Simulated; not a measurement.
# Be4Ga2C: one candidate of a structure search, part 2 of 2

Aim: relax a trial structure of Be4Ga2C and see where it ends.

DFT PBE, scalar-relativistic, plane waves, PAW. The steps go on from the part before.

## 4. Full relaxation

The end of the coarse run is made exact in the group found at a tolerance of 0.06 Å and reduced to its primitive cell.

input.yaml

```yaml
crystal:
  lattice:
    - [4.1077264269, 0.0, 0.0]
    - [-2.0538632135, 3.5573954375, 0.0]
    - [0.0, 0.0, 5.5366933767]
  atoms:
    - { symbol: Be, position: [0.3333333333, 0.6666666667, 0.0] }
    - { symbol: Be, position: [0.6666666667, 0.3333333333, 0.0] }
    - { symbol: Be, position: [0.0, 0.0, 0.3006409294] }
    - { symbol: Be, position: [0.0, 0.0, 0.6993590706] }
    - { symbol: Ga, position: [0.3333333333, 0.6666666667, 0.5] }
    - { symbol: Ga, position: [0.6666666667, 0.3333333333, 0.5] }
    - { symbol: C, position: [0.0, 0.0, 0.0] }
basis:
  ecutwfc: 420
kpoints:
  mp_grid: { grid: [12, 12, 8] }
hamiltonian:
  xc: pbe
scf:
  occupations: { method: gaussian, width: 0.1 }
output:
  forces: true
  stress: true
  eigenvalues: true
relax:
  adjacent_minimum: "off"
  f_tol: 0.01
  max_steps: 80
  cell: { stress_tol: 0.05 }
```

The run is started by

```
> dft run input.yaml --threads 1 --pin off --max-ram 2560MiB --backend cpu --events-out ev --progress --plain --runs-dir out
```

Log:

```text
Warning: RAYON_NUM_THREADS=1 ignored (pool sized by the plan → 1); use --threads N
Engine: dft, x86_64-unknown-linux-gnu
Pseudopotentials: kind: paw
Pseudopotential: Be, paw, valence charge 2, recommended cutoff 420 eV (normal), Be.paw
Pseudopotential: Ga, paw, valence charge 13, recommended cutoff 420 eV (normal), Ga.paw
Pseudopotential: C, paw, valence charge 4, recommended cutoff 420 eV (normal), C.paw
Functional definition: PBE
  parameter kappa = 0.804
  parameter beta = 0.06672455060314922
  exchange = pbe_x(kappa = kappa, mu = beta*pi^2/3)
  correlation = pbe_c(beta = beta)
Crystal: 7 atoms, lattice volume = 80.907 Å³
Basis set: ecut = 420 eV, 1579 PW (Γ), exchange–correlation on 60×60×80 points (8 copies of the dense FFT grid, shifted against one another)
Bands: 26, of which v1, the nominal top of the filled ones, is band 19 counted from 1 (18 counted from 0)
Symmetry: 24 space group operations
Space group: P6/mmm (ITA 191), of the structure as read, at distance tolerance 4.3e-5 Å
k-points: 95 of 1152
Non-local potential: Be, projectors of the file, l = 0: 2, l = 1: 2, l = 2: 1
Non-local potential: Ga, projectors of the file, l = 0: 2, l = 1: 2, l = 2: 3, l = 3: 1
Non-local potential: C, projectors of the file, l = 0: 2, l = 1: 2, l = 2: 1
PAW form: soft (Blöchl's): semilocal exchange-correlation on the pseudo side does not see the compensation charge
PAW one-centre angular grid: Be, 110 points (default); XC on 64 Gauss nodes
PAW one-centre angular grid: Ga, 590 points (default); XC on 64 Gauss nodes
PAW one-centre angular grid: C, 110 points (default); XC on 64 Gauss nodes
Initial density: superposition of atomic densities (neutral atoms: chi_scale 0, normalization atom), corrected by the library's trained network
Initial wavefunctions: pseudopotential atomic-orbital guess
Functional: x = pbe(κ = 0.804, μ = 0.2195149727645171), c = pbe(β = 0.06672455060314922)
SCF iter   1: F=—  HF=-8183.116268 eV  |F-HF|=—  |Δ(HF+E_count)|=         —  Δρ=3.33e-3  dr2=2.40e-2  ethr=1.77e-3  ⟨swp⟩=6.4  Hψ=11528  notcnv=0  defer=5
preconditioner: auto → Kerker (q_TF=auto, 2.405 Å⁻¹)  [metal: Δε(μ)=0.011 eV  Ē_g=13.612 eV  σ=0.100 eV  W_gap=0.06  n_scr=22 (ndim 8)  ℏωp=25.4 eV  f_vac=0.000  D(μ)=1.90/eV (n_scr^D=8)]
SCF iter   2: F=—  HF=-8183.113467 eV  |F-HF|=—  |Δ(HF+E_count)|=   2.80e-3  Δρ=2.00e-3  dr2=6.99e-3  ethr=6.33e-5  ⟨swp⟩=1.0  Hψ=3230  notcnv=0  defer=7
SCF iter   3: F=—  HF=-8183.112178 eV  |F-HF|=—  |Δ(HF+E_count)|=   1.29e-3  Δρ=6.07e-4  dr2=4.76e-4  ethr=1.84e-5  ⟨swp⟩=2.7  Hψ=4155  notcnv=0  defer=7
SCF iter   4: F=—  HF=-8183.111955 eV  |F-HF|=—  |Δ(HF+E_count)|=   2.23e-4  Δρ=2.16e-4  dr2=4.49e-5  ethr=1.25e-6  ⟨swp⟩=2.0  Hψ=4009  notcnv=0  defer=7
SCF iter   5: F=—  HF=-8183.111966 eV  |F-HF|=—  |Δ(HF+E_count)|=   1.04e-5  Δρ=1.09e-4  dr2=1.25e-5  ethr=1.18e-7  ⟨swp⟩=2.0  Hψ=3287  notcnv=0  defer=7
SCF iter   6: F=—  HF=-8183.111963 eV  |F-HF|=—  |Δ(HF+E_count)|=   2.39e-6  Δρ=1.90e-5  dr2=4.16e-7  ethr=3.29e-8  ⟨swp⟩=2.0  Hψ=3045  notcnv=0  defer=7
SCF iter   7: F=-8183.111963 eV  HF=-8183.111963 eV  |F-HF|=2.96e-8  |Δ(HF+E_count)|=   7.58e-8  Δρ=7.40e-6  dr2=5.35e-8  ethr=2.63e-10  ⟨swp⟩=7.8  Hψ=10383  notcnv=0
SCF 1 converged in 7 iterations: F = -8183.111963 eV  dr2 = 5.35e-8
relax step   1: F+E_penalty+E_count = -8183.11196336 eV  Δ(F+E_penalty+E_count) = +0.000e0 eV  max|allowed force component| = 2.506e-2 eV/Å  Δτ_max = 0.0000 Å  P = -0.248 GPa  Ω = 80.907 Å³  (7 SCF iters, dr2 threshold 1.00e-7 eV, accepted)
Crystal: 7 atoms, lattice volume = 80.754 Å³
Basis set: ecut = 420 eV, 1567 PW (Γ), exchange–correlation on 60×60×80 points (8 copies of the dense FFT grid, shifted against one another)
Initial density: handed on by an earlier stage of this run
Initial wavefunctions: those handed on with the density
iter 1 solved again at ethr=2.41e-7 eV; its pass at ethr=3.10e-3 eV (dr2=9.15e-5 eV) is discarded
SCF iter   1: F=—  HF=-8183.113286 eV  |F-HF|=—  |Δ(HF+E_count)|=         —  Δρ=3.58e-4  dr2=1.03e-4  ethr=2.41e-7  ⟨swp⟩=2.0  Hψ=12639  notcnv=0
preconditioner: auto → Kerker (q_TF=auto, 2.406 Å⁻¹)  [metal: Δε(μ)=0.021 eV  Ē_g=13.587 eV  σ=0.100 eV  W_gap=0.12  n_scr=22 (ndim 8)  ℏωp=25.5 eV  f_vac=0.000  D(μ)=1.87/eV (n_scr^D=8)]
SCF iter   2: F=—  HF=-8183.113296 eV  |F-HF|=—  |Δ(HF+E_count)|=   9.90e-6  Δρ=2.09e-4  dr2=4.03e-5  ethr=2.41e-7  ⟨swp⟩=1.0  Hψ=2470  notcnv=0
SCF iter   3: F=—  HF=-8183.113287 eV  |F-HF|=—  |Δ(HF+E_count)|=   8.90e-6  Δρ=3.96e-5  dr2=1.28e-6  ethr=1.06e-7  ⟨swp⟩=2.3  Hψ=3121  notcnv=0
SCF iter   4: F=-8183.113286 eV  HF=-8183.113287 eV  |F-HF|=3.20e-7  |Δ(HF+E_count)|=   7.20e-7  Δρ=2.36e-5  dr2=3.45e-7  ethr=1.84e-9  ⟨swp⟩=5.3  Hψ=10780  notcnv=0
SCF 2 converged in 4 iterations: F = -8183.113286 eV  dr2 = 3.45e-7
relax step   2: F+E_penalty+E_count = -8183.11328624 eV  Δ(F+E_penalty+E_count) = -1.323e-3 eV  max|allowed force component| = 1.747e-2 eV/Å  Δτ_max = 0.0013 Å  P = -0.127 GPa  Ω = 80.754 Å³  energy of the carried Pulay correction = +9.951e-5 eV  (4 SCF iters, dr2 threshold 7.00e-7 eV, accepted)
Crystal: 7 atoms, lattice volume = 80.605 Å³
iter 1 solved again at ethr=1.19e-6 eV; its pass at ethr=3.10e-3 eV (dr2=4.50e-4 eV) is discarded
SCF iter   1: F=—  HF=-8183.114319 eV  |F-HF|=—  |Δ(HF+E_count)|=         —  Δρ=7.42e-4  dr2=5.03e-4  ethr=1.19e-6  ⟨swp⟩=2.0  Hψ=13019  notcnv=0
preconditioner: auto → Kerker (q_TF=auto, 2.407 Å⁻¹)  [metal: Δε(μ)=0.009 eV  Ē_g=13.606 eV  σ=0.100 eV  W_gap=0.05  n_scr=22 (ndim 8)  ℏωp=25.5 eV  f_vac=0.000  D(μ)=1.88/eV (n_scr^D=8)]
SCF iter   2: F=—  HF=-8183.114230 eV  |F-HF|=—  |Δ(HF+E_count)|=   8.97e-5  Δρ=4.44e-4  dr2=1.91e-4  ethr=1.19e-6  ⟨swp⟩=1.0  Hψ=2470  notcnv=0
SCF iter   3: F=—  HF=-8183.114212 eV  |F-HF|=—  |Δ(HF+E_count)|=   1.73e-5  Δρ=6.56e-5  dr2=3.41e-6  ethr=5.04e-7  ⟨swp⟩=2.0  Hψ=3198  notcnv=0
SCF iter   4: F=—  HF=-8183.114212 eV  |F-HF|=—  |Δ(HF+E_count)|=   1.21e-7  Δρ=3.18e-5  dr2=4.66e-7  ethr=9.04e-10  ⟨swp⟩=6.7  Hψ=12051  notcnv=0
SCF iter   5: F=-8183.114212 eV  HF=-8183.114212 eV  |F-HF|=5.49e-9  |Δ(HF+E_count)|=   6.84e-7  Δρ=8.04e-6  dr2=4.00e-8  ethr=9.04e-10  ⟨swp⟩=5.1  Hψ=10348  notcnv=0
SCF 3 converged in 5 iterations: F = -8183.114212 eV  dr2 = 4.00e-8
relax step   3: F+E_penalty+E_count = -8183.11421166 eV  Δ(F+E_penalty+E_count) = -9.254e-4 eV  max|allowed force component| = 5.610e-3 eV/Å  Δτ_max = 0.0028 Å  P = -0.058 GPa  Ω = 80.605 Å³  energy of the carried Pulay correction = +1.963e-4 eV  (5 SCF iters, dr2 threshold 3.44e-7 eV, accepted)
Crystal: 7 atoms, lattice volume = 80.524 Å³
iter 1 solved again at ethr=8.83e-8 eV; its pass at ethr=3.10e-3 eV (dr2=3.35e-5 eV) is discarded
SCF iter   1: F=—  HF=-8183.114250 eV  |F-HF|=—  |Δ(HF+E_count)|=         —  Δρ=1.64e-4  dr2=3.57e-5  ethr=8.83e-8  ⟨swp⟩=2.5  Hψ=12175  notcnv=0
preconditioner: auto → Kerker (q_TF=auto, 2.407 Å⁻¹)  [metal: Δε(μ)=0.006 eV  Ē_g=13.603 eV  σ=0.100 eV  W_gap=0.03  n_scr=22 (ndim 8)  ℏωp=25.5 eV  f_vac=0.000  D(μ)=1.87/eV (n_scr^D=8)]
SCF iter   2: F=—  HF=-8183.114275 eV  |F-HF|=—  |Δ(HF+E_count)|=   2.52e-5  Δρ=7.34e-5  dr2=6.54e-6  ethr=8.83e-8  ⟨swp⟩=1.9  Hψ=2690  notcnv=0
SCF iter   3: F=—  HF=-8183.114273 eV  |F-HF|=—  |Δ(HF+E_count)|=   2.11e-6  Δρ=2.46e-5  dr2=7.73e-7  ethr=1.72e-8  ⟨swp⟩=2.6  Hψ=3309  notcnv=0
SCF iter   4: F=—  HF=-8183.114273 eV  |F-HF|=—  |Δ(HF+E_count)|=   2.24e-7  Δρ=9.50e-6  dr2=4.01e-8  ethr=2.03e-9  ⟨swp⟩=2.0  Hψ=4272  notcnv=0
SCF iter   5: F=-8183.114273 eV  HF=-8183.114273 eV  |F-HF|=1.69e-9  |Δ(HF+E_count)|=   5.62e-8  Δρ=3.06e-6  dr2=5.76e-9  ethr=9.69e-11  ⟨swp⟩=4.0  Hψ=8228  notcnv=0
SCF 4 converged in 5 iterations: F = -8183.114273 eV  dr2 = 5.76e-9
relax step   4: F+E_penalty+E_count = -8183.11427309 eV  Δ(F+E_penalty+E_count) = -6.143e-5 eV  max|allowed force component| = 5.562e-3 eV/Å  Δτ_max = 0.0001 Å  P = +0.052 GPa  Ω = 80.524 Å³  energy of the carried Pulay correction = +2.493e-4 eV  (5 SCF iters, dr2 threshold 3.68e-8 eV, accepted)
Crystal: 7 atoms, lattice volume = 80.562 Å³
iter 1 solved again at ethr=1.70e-8 eV; its pass at ethr=3.10e-3 eV (dr2=6.45e-6 eV) is discarded
SCF iter   1: F=—  HF=-8183.114224 eV  |F-HF|=—  |Δ(HF+E_count)|=         —  Δρ=7.18e-5  dr2=6.73e-6  ethr=1.70e-8  ⟨swp⟩=2.0  Hψ=11199  notcnv=0
preconditioner: auto → Kerker (q_TF=auto, 2.407 Å⁻¹)  [metal: Δε(μ)=0.005 eV  Ē_g=13.603 eV  σ=0.100 eV  W_gap=0.03  n_scr=22 (ndim 8)  ℏωp=25.5 eV  f_vac=0.000  D(μ)=1.88/eV (n_scr^D=8)]
SCF iter   2: F=—  HF=-8183.114256 eV  |F-HF|=—  |Δ(HF+E_count)|=   3.19e-5  Δρ=2.35e-5  dr2=6.20e-7  ethr=1.70e-8  ⟨swp⟩=2.0  Hψ=3059  notcnv=0
SCF iter   3: F=—  HF=-8183.114255 eV  |F-HF|=—  |Δ(HF+E_count)|=   1.81e-7  Δρ=9.79e-6  dr2=8.34e-8  ethr=1.63e-9  ⟨swp⟩=2.1  Hψ=2889  notcnv=0
SCF iter   4: F=—  HF=-8183.114255 eV  |F-HF|=—  |Δ(HF+E_count)|=   2.27e-8  Δρ=3.61e-6  dr2=6.03e-9  ethr=3.55e-11  ⟨swp⟩=4.3  Hψ=8331  notcnv=0
SCF iter   5: F=-8183.114255 eV  HF=-8183.114255 eV  |F-HF|=1.69e-10  |Δ(HF+E_count)|=   7.22e-9  Δρ=9.17e-7  dr2=5.74e-10  ethr=1.59e-11  ⟨swp⟩=4.0  Hψ=7964  notcnv=0
SCF 5 converged in 5 iterations: F = -8183.114255 eV  dr2 = 5.74e-10
relax step   5: F+E_penalty+E_count = -8183.11425543 eV  Δ(F+E_penalty+E_count) = +1.766e-5 eV  max|allowed force component| = 8.448e-4 eV/Å  Δτ_max = 0.0002 Å  P = +0.001 GPa  Ω = 80.562 Å³  energy of the carried Pulay correction = +2.242e-4 eV  (5 SCF iters, dr2 threshold 1.35e-8 eV, accepted)
Initial wavefunctions: pseudopotential atomic-orbital guess (no wavefunctions were taken with the density)
iter 1 solved again at ethr=7.18e-7 eV; its pass at ethr=3.10e-3 eV (dr2=2.73e-4 eV) is discarded
SCF iter   1: F=—  HF=-8183.113993 eV  |F-HF|=—  |Δ(HF+E_count)|=         —  Δρ=1.04e-4  dr2=2.07e-7  ethr=7.18e-7  ⟨swp⟩=2.1  Hψ=16637  notcnv=0
eigensolver tolerance schedule: the retry pair's looser diagonalisation over-reported the residual by 1317.64 of it (diagonalisation noise at 0.44 of the residual, at the tolerance the schedule requests for it); recorded, not acted on — ethr = c·dr2/N_el stays at c = 1.0e-1
preconditioner: auto → Kerker (q_TF=auto, 2.407 Å⁻¹)  [metal: Δε(μ)=0.006 eV  Ē_g=13.602 eV  σ=0.100 eV  W_gap=0.03  n_scr=22 (ndim 8)  ℏωp=25.5 eV  f_vac=0.000  D(μ)=1.87/eV (n_scr^D=8)]
SCF iter   2: F=—  HF=-8183.114052 eV  |F-HF|=—  |Δ(HF+E_count)|=   5.90e-5  Δρ=5.32e-5  dr2=6.25e-8  ethr=5.44e-10  ⟨swp⟩=2.0  Hψ=4258  notcnv=0
SCF iter   3: F=—  HF=-8183.114060 eV  |F-HF|=—  |Δ(HF+E_count)|=   7.72e-6  Δρ=6.03e-6  dr2=2.20e-9  ethr=1.65e-10  ⟨swp⟩=2.3  Hψ=3725  notcnv=0
SCF iter   4: F=—  HF=-8183.114060 eV  |F-HF|=—  |Δ(HF+E_count)|=   8.30e-8  Δρ=7.17e-7  dr2=3.01e-10  ethr=5.79e-12  ⟨swp⟩=2.0  Hψ=4267  notcnv=0
SCF iter   5: F=-8183.114060 eV  HF=-8183.114060 eV  |F-HF|=3.64e-12  |Δ(HF+E_count)|=  5.81e-10  Δρ=1.67e-7  dr2=2.85e-11  ethr=1.00e-12  ⟨swp⟩=4.2  Hψ=8497  notcnv=0
SCF 6 converged in 5 iterations: F = -8183.114060 eV  dr2 = 2.85e-11
relax step   6: F+E_penalty+E_count = -8183.11405977 eV  Δ(F+E_penalty+E_count) = +1.957e-4 eV  max|allowed force component| = 8.882e-4 eV/Å  Δτ_max = 0.0000 Å  P = -0.000 GPa  Ω = 80.562 Å³  stress off target by 1.08e-2 GPa  SCF on the basis re-selected at this cell (its energy is not comparable with the rows above)  (5 SCF iters)
basis re-selected at this cell: Δ(F+E_penalty+E_count) = +1.957e-4 eV, ΔP = -0.002 GPa vs the last step (what re-selecting the basis moved, of the pressure what is left beyond the Pulay correction that the steps carried, after the strain that the cell walked since its last selection, with what the two solves' SCF thresholds leave and, on support functions, any second-order correction that the steps lacked; it is no measure of the basis error at this ecutwfc). This SCF's stress stands 1.08e-2 GPa from its target on what of the cell is left free (relax.cell.stress_tol is 5.00e-2 GPa) and its largest allowed force component is 8.88e-4 eV/Å (relax.f_tol is 1.00e-2 eV/Å): within both
SCF converged after 5 iterations
Free energy (F): -8183.114060 eV
Harris-Foulkes:  -8183.114060 eV  (|F-HF|=3.64e-12)
Internal energy: -8183.104686 eV  (E = F + TS)
E sigma→0 (E₀):  -8183.109373 eV
Entropy (-TS):   -0.009373 eV (-1.339 meV/atom)
Fermi energy:    8.783055 eV
--- Per-component energies (eV) ---
  E_band       = -66.364584
  E_kinetic    = 390.702166
  E_local      = -4800.977241  (includes V_loc(G=0)·N_el)
  E_nonlocal   = 890.270212
  E_hartree    = 2266.174237
  E_xc         = -262.980259
  E_vxc        = -255.715275  (∫ρ·V_xc dr)
  E_paw        = -4307.847790  (= ΣΔE_a)
  E_vpaw       = -822.993033  (= ΣTr[D̂ρ^β])
  E_aug_tail   = -0.000193  (compensation charges beyond the density's cutoff)
  E_ewald      = -2358.445819
  E_smearing   = -0.009373  (= −TS)
  E_closure    = 0.000000  (closes the sum)
  Σ components = -8183.114060   (vs F -8183.114060, Δ=0.00e0)
--- Forces (eV/Å), atoms counted from 1 ---
  atom   1  Be     0.00000000    -0.00000000     0.00000000
  atom   2  Be    -0.00000000     0.00000000     0.00000000
  atom   3  Be     0.00000000     0.00000000    -0.00088824
  atom   4  Be     0.00000000    -0.00000000     0.00088824
  atom   5  Ga     0.00000000     0.00000000     0.00000000
  atom   6  Ga    -0.00000000    -0.00000000     0.00000000
  atom   7  C      0.00000000     0.00000000     0.00000000
  max |Σ_I F_I| component: 1.39e-17 eV/Å
--- Stress (GPa, compression-positive) ---
       -0.005805       0.000000      -0.000000
        0.000000      -0.005805      -0.000000
       -0.000000      -0.000000       0.010765
  P = ⅓ Tr σ = -0.0003 GPa (-0.003 kbar)
--- Band table (eV; the first three rows and the last of 95) ---
  k-point 0: bands = ["-6.7906", "-6.6503", "-6.6503", "-6.5848", "-6.5848", "-6.4679", "-6.4679", "-6.2606", "-6.2606", "-6.2007", "-3.8109", "-1.3566", "2.1528", "5.8280", "5.8280", "7.5452", "7.7482", "7.8911", "7.8911", "9.8548", "10.1080", "10.1080", "10.5887", "10.5887", "10.7770", "12.4568"]
  k-point 1: bands = ["-6.7906", "-6.6503", "-6.6503", "-6.5849", "-6.5849", "-6.4679", "-6.4679", "-6.2607", "-6.2607", "-6.2008", "-3.7576", "-1.5315", "2.4053", "5.8651", "5.8651", "7.0348", "7.9551", "7.9551", "8.2126", "9.8270", "9.8270", "9.8553", "10.4214", "10.4214", "10.7547", "12.4289"]
  k-point 2: bands = ["-6.7905", "-6.6503", "-6.6503", "-6.5852", "-6.5852", "-6.4678", "-6.4678", "-6.2608", "-6.2608", "-6.2010", "-3.6018", "-1.9339", "3.0355", "5.9633", "5.9633", "6.3638", "8.1419", "8.1419", "8.7505", "9.3074", "9.3074", "9.8567", "10.0115", "10.0115", "10.6487", "12.3648"]
  k-point 94: bands = ["-7.0289", "-6.7359", "-6.7359", "-6.6700", "-6.4415", "-6.4415", "-6.2562", "-6.2562", "-6.1969", "-6.0014", "-2.2712", "0.8421", "0.8421", "1.9537", "2.6424", "2.6424", "5.2951", "9.6621", "9.6621", "10.3212", "11.4376", "11.4376", "12.6976", "12.9481", "12.9481", "13.0547"]
--- Relaxed structure (5 steps of the walk, 5 accepted, 1 SCFs on fresh bases) ---
  F+E_penalty+E_count = -8183.11405977 eV   max|allowed force component| = 8.882e-4 eV/Å   (the final SCF, on the basis selected at the relaxed cell)
  cell:  # Å, volume = 80.5623 Å³
    - [4.087995289074659, 2.872879651825599e-11, 0.0]
    - [-2.0439976445622094, 3.5403077708754003, 0.0]
    - [0.0, 0.0, 5.566478868517424]
  atoms:
    - { symbol: Be, position: [0.3333333333333333, 0.6666666666666666, -1.6784677868482798e-20] }
    - { symbol: Be, position: [0.6666666666666665, 0.3333333333333333, -1.6784677868482798e-20] }
    - { symbol: Be, position: [-1.8797698378512952e-34, 2.6185185788334934e-36, 0.2999382070350398] }
    - { symbol: Be, position: [4.236616250534155e-35, 3.3534634312995464e-34, 0.70006179296496] }
    - { symbol: Ga, position: [0.3333333333333333, 0.6666666666666666, 0.4999999999999999] }
    - { symbol: Ga, position: [0.6666666666666665, 0.3333333333333333, 0.4999999999999999] }
    - { symbol: C, position: [-2.65039337175644e-35, 8.91838670243401e-35, -1.6784677868482798e-20] }
```

Run time: 28 s. Hardware: 1 thread of AMD EPYC 9R45 (Zen 5), shared host; peak memory 0.52 GiB.

Step by step:

```csv
step,energy from step 1 (eV/cell),largest force component (eV/Å),pressure (GPa),volume (Å³)
1,0.0000,0.0251,-0.25,80.91
2,-0.0013,0.0175,-0.13,80.75
3,-0.0022,0.0056,-0.06,80.61
4,-0.0023,0.0056,0.05,80.52
5,-0.0023,0.0008,0.00,80.56
6,-0.0021,0.0009,0.00,80.56
```

Step 1 is the start. Step 6 repeats the geometry before it on a plane-wave basis chosen anew for that cell, so its energy need not be comparable with the rows above.

|  | before | after | change |
| --- | --- | --- | --- |
| a (Å) | 4.108 | 4.088 | -0.5 % |
| b (Å) | 4.108 | 4.088 | -0.5 % |
| c (Å) | 5.537 | 5.566 | +0.5 % |
| volume (Å³/atom) | 11.56 | 11.51 | -0.4 % |
| shortest distance (Å) | 1.665 | 1.670 | +0.3 % |
| space group (0.01 Å) | P6/mmm | P6/mmm | same |

The run keeps the 24 symmetry operations of the start, so it could not have lowered the symmetry.

## 5. Changed: occupations.method cold, occupations.width 0.15

input.yaml

```yaml
crystal:
  lattice:
    - [4.0879952891, 0.0, 0.0]
    - [-2.0439976446, 3.5403077709, 0.0]
    - [0.0, 0.0, 5.5664788685]
  atoms:
    - { symbol: Be, position: [0.3333333333, 0.6666666667, 0.0] }
    - { symbol: Be, position: [0.6666666667, 0.3333333333, 0.0] }
    - { symbol: Be, position: [0.0, 0.0, 0.299938207] }
    - { symbol: Be, position: [0.0, 0.0, 0.700061793] }
    - { symbol: Ga, position: [0.3333333333, 0.6666666667, 0.5] }
    - { symbol: Ga, position: [0.6666666667, 0.3333333333, 0.5] }
    - { symbol: C, position: [0.0, 0.0, 0.0] }
basis:
  ecutwfc: 420
kpoints:
  mp_grid: { grid: [12, 12, 8] }
hamiltonian:
  xc: pbe
scf:
  occupations: { method: cold, width: 0.15 }
output:
  forces: true
  eigenvalues: true
  stress: true
```

The run is started by

```
> dft run input.yaml --threads 1 --pin off --max-ram 2560MiB --backend cpu --events-out ev --progress --plain --runs-dir out
```

Log, cut to the lines that bear on the results:

```text
Warning: RAYON_NUM_THREADS=1 ignored (pool sized by the plan → 1); use --threads N
[...]
[... 5 set-up lines as earlier in the session ...]
[...]
Crystal: 7 atoms, lattice volume = 80.562 Å³
Basis set: ecut = 420 eV, 1579 PW (Γ), exchange–correlation on 60×60×80 points (8 copies of the dense FFT grid, shifted against one another)
Bands: 26, of which v1, the nominal top of the filled ones, is band 19 counted from 1 (18 counted from 0)
[... 2 set-up lines as earlier in the session ...]
k-points: 95 of 1152
[...]
Free energy (F): -8183.109635 eV
[...]
E sigma→0 (E₀):  -8183.109994 eV
Entropy (-TS):   0.001079 eV (0.154 meV/atom)
Fermi energy:    8.780262 eV
[...]
--- Forces (eV/Å), atoms counted from 1 ---
  atom   1  Be     0.00000000     0.00000000     0.00000000
  atom   2  Be    -0.00000000    -0.00000000    -0.00000000
  atom   3  Be    -0.00000000     0.00000000    -0.00208861
  atom   4  Be     0.00000000     0.00000000     0.00208861
  atom   5  Ga     0.00000000     0.00000000    -0.00000000
  atom   6  Ga    -0.00000000    -0.00000000     0.00000000
  atom   7  C      0.00000000     0.00000000     0.00000000
[...]
--- Stress (GPa, compression-positive) ---
       -0.055627       0.000000       0.000000
        0.000000      -0.055627      -0.000000
        0.000000      -0.000000       0.040947
  P = ⅓ Tr σ = -0.0234 GPa (-0.234 kbar)
--- Band table (eV; the first three rows and the last of 95) ---
[... band rows left out ...]
[...]
```

Wall time 4.6 s (1 thread of AMD EPYC 9R45 (Zen 5), shared host); peak memory 0.48 GiB.

```
    run     ending        energy change  pressure (GPa)  gap (eV)  force (eV/Å)  cycles   time
 step 4  converged                    0             0.0      0.00          0.00       -   28 s
variant  converged  -0.1 meV/atom (σ→0)             0.0      0.00          0.00       7  4.6 s
```

Changing the smearing leaves the energy as it was (-0.1 meV/atom).

## 6. Outcome

This closing draws on all 2 parts. Changes of volume or cell count from the first structure of part 1.

| quantity | value |
| --- | --- |
| symmetry at the end (tolerance 0.05 Å) | space group P6/mmm (No. 191) |
| conventional cell | a = 4.088 Å, b = 4.088 Å, c = 5.566 Å, α = 90.00°, β = 90.00°, γ = 120.00° |
| volume | 11.51 Å³/atom |
| energy over the elements | +0.71 eV/atom |
| gap on the mesh | none (metal) |

What this shows: The symmetry goes from space group P6mm (No. 183) to space group P6/mmm (No. 191), and the volume per atom shrinks by 10.9 % from the first guess. The formation energy is positive, so the separate elements lie lower. No finished test with a distortion of lower symmetry is shown, so the end may be a saddle point. Where forces pass 15 eV/Å atoms stand far too close, the PAW spheres overlap strongly and those numbers are rough.
